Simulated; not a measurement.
**SrSn3Pd: one candidate structure**

Where does SrSn3Pd go from the start given, cubic perovskite type (Pm-3m, No. 221)?

Program: an electronic-structure code. Level of theory: DFT r2SCAN, scalar-relativistic, plane waves, PAW. These are calculated values, not measurements.

**1. The structure to begin with**

Symmetry: Pm-3m, No. 221, cubic system. The conventional cell has a = 5.007 Å, b = 5.007 Å, c = 5.007 Å, α = 90.00°, β = 90.00°, γ = 90.00°. Sr (site symmetry m-3m) is surrounded by 6 Sn at 2.50 Å. Around Sn (site symmetry 4/mmm) lie 2 Sr at 2.50 Å. Pd (site symmetry m-3m) has 12 Sn at 3.54 Å in its first shell of neighbours.

As a file:

```cif
data_structure
_symmetry_space_group_name_H-M 'P 1'
_symmetry_Int_Tables_number 1
_cell_length_a 5.0074
_cell_length_b 5.0074
_cell_length_c 5.0074
_cell_angle_alpha 90.000
_cell_angle_beta 90.000
_cell_angle_gamma 90.000
_cell_volume 125.56
loop_
_atom_site_label
_atom_site_type_symbol
_atom_site_fract_x
_atom_site_fract_y
_atom_site_fract_z
_atom_site_occupancy
Sr1 Sr 0.50000 0.50000 0.50000 1
Sn1 Sn 0.00000 0.50000 0.50000 1
Sn2 Sn 0.50000 0.00000 0.50000 1
Sn3 Sn 0.50000 0.50000 0.00000 1
Pd1 Pd 0.00000 0.00000 0.00000 1
```

**2. Probe: one point at the start**

The input, input.yaml:

```yaml
crystal:
  lattice:
    - [5.0074290886, 0.0, 0.0]
    - [0.0, 5.0074290886, 0.0]
    - [0.0, 0.0, 5.0074290886]
  atoms:
    - { symbol: Sr, position: [0.5, 0.5, 0.5] }
    - { symbol: Sn, position: [0.0, 0.5, 0.5] }
    - { symbol: Sn, position: [0.5, 0.0, 0.5] }
    - { symbol: Sn, position: [0.5, 0.5, 0.0] }
    - { symbol: Pd, position: [0.0, 0.0, 0.0] }
basis:
  ecutwfc: 500
kpoints:
  mp_grid: { grid: [4, 4, 4] }
hamiltonian:
  xc: r2scan
scf:
  occupations: { method: gaussian, width: 0.1 }
  lower_state_search: "off"
output:
  forces: true
  stress: true
  eigenvalues: true
```

Command:

```bash
$ dft run input.yaml --threads 1 --pin off --max-ram 2560MiB --backend cpu --events-out ev --progress --plain --runs-dir out
```

Output, shortened:

```text
[...]
SCF converged after 9 iterations
Free energy (F): -28646.337504 eV
[...]
E sigma→0 (E₀):  -28646.331289 eV
Entropy (-TS):   -0.012432 eV (-2.486 meV/atom)
Fermi energy:    11.382045 eV
[...]
--- Forces (eV/Å), atoms counted from 1 ---
  atom   1  Sr    -0.00000000     0.00000000     0.00000000
  atom   2  Sn     0.00000000     0.00000000     0.00000000
  atom   3  Sn     0.00000000    -0.00000000     0.00000000
  atom   4  Sn     0.00000000    -0.00000000    -0.00000000
  atom   5  Pd    -0.00000000     0.00000000    -0.00000000
[...]
--- Stress (GPa, compression-positive) ---
       22.137068       0.000000       0.000000
        0.000000      22.137068       0.000000
       -0.000000       0.000000      22.137068
  P = ⅓ Tr σ = 22.1371 GPa (221.371 kbar)
--- Band table (eV; the first three rows and the last of 10) ---
[...]
```

Run time: 9.9 s. Hardware: 1 thread of Arm Neoverse V2, shared host; peak memory 0.67 GiB.

Read-out: pressure 22.1 GPa, largest force 0.00 eV/Å, gap on this mesh none (metal). With stress or forces this large, a rough relaxation on a coarse mesh goes ahead of the careful one.

(Part 1 of 3 ends here.)
